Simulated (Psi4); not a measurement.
# doublet GeTe+: levels of theory compared

Aim: a comparison of 4 runs (UB3LYP/def2-TZVP, UBHLYP/def2-TZVP, UM06-L/def2-TZVP, UTPSS/def2-TZVP) of doublet GeTe+. 

Program for the calculation: Psi4 1.11.

2 further runs of the same task are left out: 2 that didn't finish.

### Step 1. The molecule

The species is GeTe+ (2 atoms), meant as a doublet with charge +1. SMILES of the parent species: `[Ge][Te]`. The bond length is the one measured for the parent species. That shape belongs to the parent species and isn't relaxed for this state.

Bond lengths: Ge1–Te2 2.340 Å.

### Step 2. Energy and forces at UB3LYP/def2-TZVP (core potential) (run 1)

calc.dat

```
memory 1600 mb

molecule mol {
  1 2
  Ge     0.000000     0.000000     0.000000
  Te     0.000000     0.000000     2.340165
  symmetry c1
}

set {
  reference            uks
  puream               true
  e_convergence        1e-09
  d_convergence        1e-08
  scf_type             pk
  dft_radial_points    99
  dft_spherical_points 590
  maxiter              100
}

energy_value, wavefunction = gradient("b3lyp/def2-TZVP", return_wfn=True)
oeprop(wavefunction, "DIPOLE", "MULLIKEN_CHARGES", "MAYER_INDICES", title="B3LYP")
```

The run is started by

```sh
$ psi4 -i calc.dat -o calc.out -n 1
```

calc.out:

```text
[...]
    !!!  WARNING: ECP capability is in beta. Please check occupations closely.  !!!
[...]
  Running in c1 symmetry.
[...]
  Nuclear repulsion =  173.666428561473225
[...]
  Multiplicity = 2
[...]
  Nalpha       = 28
  Nbeta        = 27
[...]
    Number of basis functions: 98
[...]
   @UKS iter   1: -2343.46562821395582   -3.55644e+00   3.00921e-02 ADIIS/DIIS
[...]
   @UKS iter  16: -2344.86463572761659   -3.81078e-10   9.79669e-09 DIIS
[...]
   @S^2 Observed:                7.533355825E-01
[...]
  @UKS Final Energy: -2344.86463572761659
   => Energetics <=
    Nuclear Repulsion Energy =            173.6664285614732250
    One-Electron Energy =               -3694.3815643024554447
    Two-Electron Energy =                1256.1665755364385859
    DFT Exchange-Correlation Energy =     -80.3160755230731667
    Empirical Dispersion Energy =           0.0000000000000000
    VV10 Nonlocal Energy =                  0.0000000000000000
    Total Energy =                      -2344.8646357276170420
[...]
  -Total Gradient:
     Atom            X                  Y                   Z
    ------   -----------------  -----------------  -----------------
       1        0.000000009375     0.000000000762     0.053819391007
       2       -0.000000009368    -0.000000000761    -0.053799366930
[...]
  Mulliken Charges: (a.u.)
   Center  Symbol    Alpha    Beta     Spin     Total
       1    GE    15.75531 15.64080  0.11451  0.60389
       2    TE    12.24469 11.35920  0.88549  0.39611
   Total alpha = 28.00000, Total beta = 27.00000, Total charge =  1.00000
  Mayer Bond Indices:
  Total Bond Index:
  Irrep: 1 Size: 2 x 2
                 1                   2
[...]
```

Wall time 21 s (1 thread of Intel Xeon Platinum 8488C (Sapphire Rapids), shared host); peak memory 0.67 GiB.

### Step 3. Energy and forces at UBHLYP/def2-TZVP (core potential) (run 2)

run.py

```python
import numpy as np
from ase.calculators.psi4 import Psi4
from ase import Atoms

mol = Atoms(['Ge', 'Te'], positions=[
    [0.000000, 0.000000, 0.000000],
    [0.000000, 0.000000, 2.340165],
])
calc = Psi4(atoms=mol, method='bhhlyp', basis='def2-TZVP', memory='1600MB', num_threads=1, charge=1, multiplicity=2, label='gete', reference='uks')
calc.psi4.set_options({'puream': True, 'e_convergence': 1e-09, 'd_convergence': 1e-08, 'scf_type': 'pk', 'dft_radial_points': 99, 'dft_spherical_points': 590, 'maxiter': 100})
mol.calc = calc

forces = mol.get_forces()
print(f'energy: {mol.get_potential_energy():.6f} eV')
print('forces / eV A^-1')
print(np.round(forces, 5))
```

The run is started by

```sh
$ python run.py
```

gete.dat:

```text
[...]
    !!!  WARNING: ECP capability is in beta. Please check occupations closely.  !!!
[...]
  Running in c1 symmetry.
[...]
  Nuclear repulsion =  173.666428561473225
[...]
  Multiplicity = 2
[...]
  Nalpha       = 28
  Nbeta        = 27
[...]
    Number of basis functions: 98
[...]
   @UKS iter   1: -2343.38272264136731   -4.19630e+00   2.90588e-02 DIIS/ADIIS
[...]
   @UKS iter  18: -2344.65700930815501   -6.13909e-11   8.34183e-09 DIIS
[...]
   @S^2 Observed:                7.554383216E-01
[...]
  @UKS Final Energy: -2344.65700930815501
   => Energetics <=
    Nuclear Repulsion Energy =            173.6664285614732250
    One-Electron Energy =               -3694.8250854825919305
    Two-Electron Energy =                1227.5552286086654021
    DFT Exchange-Correlation Energy =     -51.0535809957021556
    Empirical Dispersion Energy =           0.0000000000000000
    VV10 Nonlocal Energy =                  0.0000000000000000
    Total Energy =                      -2344.6570093081554660
[...]
  -Total Gradient:
     Atom            X                  Y                   Z
    ------   -----------------  -----------------  -----------------
       1        0.000000047456     0.000000001103     0.047398850929
       2       -0.000000047442    -0.000000001104    -0.047384771621
[...]
```

The script printed:

```text
energy: -63801.366975 eV
forces / eV A^-1
[[-0.      -0.      -2.43735]
 [ 0.       0.       2.43662]]
```

Run time: 20 s. Hardware: 1 thread of Intel Xeon Platinum 8488C (Sapphire Rapids), shared host; peak memory 0.7 GiB.

### Step 4. Energy and forces at UM06-L/def2-TZVP (core potential) (run 3)

gete.json

```json
{
  "schema_name": "qcschema_input",
  "schema_version": 1,
  "molecule": {
    "schema_name": "qcschema_molecule",
    "schema_version": 2,
    "symbols": ["Ge", "Te"],
    "geometry": [0.0, 0.0, 0.0, 0.0, 0.0, 4.42227094],
    "molecular_charge": 1,
    "molecular_multiplicity": 2,
    "fix_symmetry": "c1",
    "fix_com": true,
    "fix_orientation": true
  },
  "driver": "gradient",
  "model": {
    "method": "m06-l",
    "basis": "def2-TZVP"
  },
  "keywords": {
    "reference": "uks",
    "puream": true,
    "e_convergence": 1e-09,
    "d_convergence": 1e-08,
    "scf_type": "pk",
    "dft_radial_points": 99,
    "dft_spherical_points": 590,
    "maxiter": 100,
    "scf_properties": ["MULLIKEN_CHARGES", "LOWDIN_CHARGES", "DIPOLE"]
  }
}
```

The run is started by

```sh
$ psi4 --qcschema gete.json -n 1 --memory 1600MB
```

stdout:

```text
[...]
    !!!  WARNING: ECP capability is in beta. Please check occupations closely.  !!!
[...]
  Running in c1 symmetry.
[...]
  Nuclear repulsion =  173.666428497933708
[...]
  Multiplicity = 2
[...]
  Nalpha       = 28
  Nbeta        = 27
[...]
    Number of basis functions: 98
[...]
   @UKS iter   1: -2343.34198018054667   -3.22967e+00   3.08597e-02 DIIS/ADIIS
[...]
   @UKS iter  41: -2344.84517448336146   -7.17591e-10   3.87128e-09 DIIS
[...]
   @S^2 Observed:                7.531954227E-01
[...]
  @UKS Final Energy: -2344.84517448336146
   => Energetics <=
    Nuclear Repulsion Energy =            173.6664284979337083
    One-Electron Energy =               -3695.1824143637768429
    Two-Electron Energy =                1276.4172303791510785
    DFT Exchange-Correlation Energy =     -99.7464189966693340
    Empirical Dispersion Energy =           0.0000000000000000
    VV10 Nonlocal Energy =                  0.0000000000000000
    Total Energy =                      -2344.8451744833614612
[...]
  Mulliken Charges: (a.u.)
   Center  Symbol    Alpha    Beta     Spin     Total
       1    GE    15.75704 15.63840  0.11864  0.60456
       2    TE    12.24296 11.36160  0.88136  0.39544
   Total alpha = 28.00000, Total beta = 27.00000, Total charge =  1.00000
  Lowdin Charges: (a.u.)
   Center  Symbol    Alpha    Beta     Spin     Total
       1    GE    15.89803 15.70517  0.19286  0.39680
       2    TE    12.10197 11.29483  0.80714  0.60320
  Total alpha = 28.00000, Total beta = 27.00000, Total charge =  1.00000
[...]
  -Total Gradient:
     Atom            X                  Y                   Z
    ------   -----------------  -----------------  -----------------
       1       -0.000000000162    -0.000000002908     0.052958839842
       2        0.000000000157     0.000000002960    -0.053008049143
[...]
```

The result, in JSON:

```text
{
 "driver": "gradient",
 "model": {
  "method": "m06-l",
  "basis": "def2-TZVP"
 },
 "success": true,
 "return_result": [-1.6153889652555885e-10, -2.9080691470551014e-09, 0.05295883984231367, 1.5704927180889495e-10, 2.9601990659198323e-09, -0.053008049143155905],
 "properties": {
  "calcinfo_nbasis": 98,
  "calcinfo_nmo": 98,
  "calcinfo_nalpha": 28,
  "calcinfo_nbeta": 27,
  "calcinfo_natom": 2,
  "nuclear_repulsion_energy": 173.6664284979337,
  "return_energy": -2344.8451744833615,
  "return_gradient": [-1.6153889652555885e-10, -2.9080691470551014e-09, 0.05295883984231367, 1.5704927180889495e-10, 2.9601990659198323e-09, -0.053008049143155905],
  "scf_one_electron_energy": -3695.182414363777,
  "scf_two_electron_energy": 1276.417230379151,
  "scf_xc_energy": -99.74641899666933,
  "scf_dipole_moment": [-4.0642504529514093e-08, 4.1690620793346975e-07, 2.2501227773373955],
  "scf_total_energy": -2344.8451744833615,
  "scf_total_gradient": [-1.6153889652555885e-10, -2.9080691470551014e-09, 0.05295883984231367, 1.5704927180889495e-10, 2.9601990659198323e-09, -0.053008049143155905],
  "scf_iterations": 41
 }
}
```

It took 47 s on 1 thread of Intel Xeon Platinum 8488C (Sapphire Rapids), shared host; peak memory 0.71 GiB.

### Step 5. Energy and forces at UTPSS/def2-TZVP (core potential) (run 4)

run.py

```python
import psi4

psi4.set_memory(1600000000)
psi4.set_num_threads(1)
psi4.set_output_file('psi4.out', False)

geom = psi4.geometry("""
1 2
Ge     0.000000     0.000000     0.000000
Te     0.000000     0.000000     2.340165
units angstrom
symmetry c1
""")

psi4.set_options({
    'reference': 'uks',
    'puream': True,
    'e_convergence': 1e-09,
    'd_convergence': 1e-08,
    'scf_type': 'pk',
    'dft_radial_points': 99,
    'dft_spherical_points': 590,
    'maxiter': 100,
})

e, wfn = psi4.gradient("tpss/def2-TZVP", molecule=geom, return_wfn=True)
psi4.oeprop(wfn, "MAYER_INDICES", "WIBERG_LOWDIN_INDICES", "LOWDIN_CHARGES", title="TPSS")
print('gradient / Eh bohr^-1')
print(e.np.round(6))
print(f'energy = {wfn.energy():.10f} Eh')
```

The run is started by

```sh
$ python run.py
```

psi4.out:

```text
[...]
    !!!  WARNING: ECP capability is in beta. Please check occupations closely.  !!!
[...]
  Running in c1 symmetry.
[...]
  Nuclear repulsion =  173.666428561473225
[...]
  Multiplicity = 2
[...]
  Nalpha       = 28
  Nbeta        = 27
[...]
    Number of basis functions: 98
[...]
   @UKS iter   1: -2343.08054448345592   -3.09849e+00   3.07778e-02 DIIS/ADIIS
[...]
   @UKS iter  18: -2344.59674317442204   -4.54747e-12   8.45454e-09 DIIS
[...]
   @S^2 Observed:                7.541567909E-01
[...]
  @UKS Final Energy: -2344.59674317442204
   => Energetics <=
    Nuclear Repulsion Energy =            173.6664285614732250
    One-Electron Energy =               -3693.9230399490161290
    Two-Electron Energy =                1275.0536856939404515
    DFT Exchange-Correlation Energy =     -99.3938174808198340
    Empirical Dispersion Energy =           0.0000000000000000
    VV10 Nonlocal Energy =                  0.0000000000000000
    Total Energy =                      -2344.5967431744220448
[...]
  -Total Gradient:
     Atom            X                  Y                   Z
    ------   -----------------  -----------------  -----------------
       1       -0.000000000519     0.000000020412     0.052217421113
       2        0.000000000514    -0.000000020357    -0.052172357608
[...]
```

The script printed:

```text
gradient / Eh bohr^-1
[[-0.        0.        0.052217]
 [ 0.       -0.       -0.052172]]
energy = -2344.5967431744 Eh
```

Run time: 33 s. Hardware: 1 thread of Intel Xeon Platinum 8488C (Sapphire Rapids), shared host; peak memory 0.71 GiB.

### Step 6. The series

| run | level | energy (Eh) | HOMO energy (eV) | LUMO energy (eV) | ⟨S²⟩ | wall time |
| --- | --- | --- | --- | --- | --- | --- |
| 1 | UB3LYP/def2-TZVP (core potential) | -2344.864636 | -12.99 | -11.47 | 0.753 | 21 s |
| 2 | UBHLYP/def2-TZVP (core potential) | -2344.657009 | -13.93 | -10.18 | 0.755 | 20 s |
| 3 | UM06-L/def2-TZVP (core potential) | -2344.845174 | -12.19 | -11.93 | 0.753 | 47 s |
| 4 | UTPSS/def2-TZVP (core potential) | -2344.596743 | -12.35 | -12.06 | 0.754 | 33 s |

### Step 7. Outcome

```
                                 quantity           value
                      run 4: total energy  -2344.59674 Eh
run 4: HOMO energy (highest over α and β)       -12.35 eV
 run 4: LUMO energy (lowest over α and β)       -12.06 eV
                              run 4: ⟨S²⟩           0.754
          run 4: largest force on an atom      2.685 eV/Å
```

Totals of different functionals can't be ranked against each other. All runs together took 2 min, the longest 47 s.
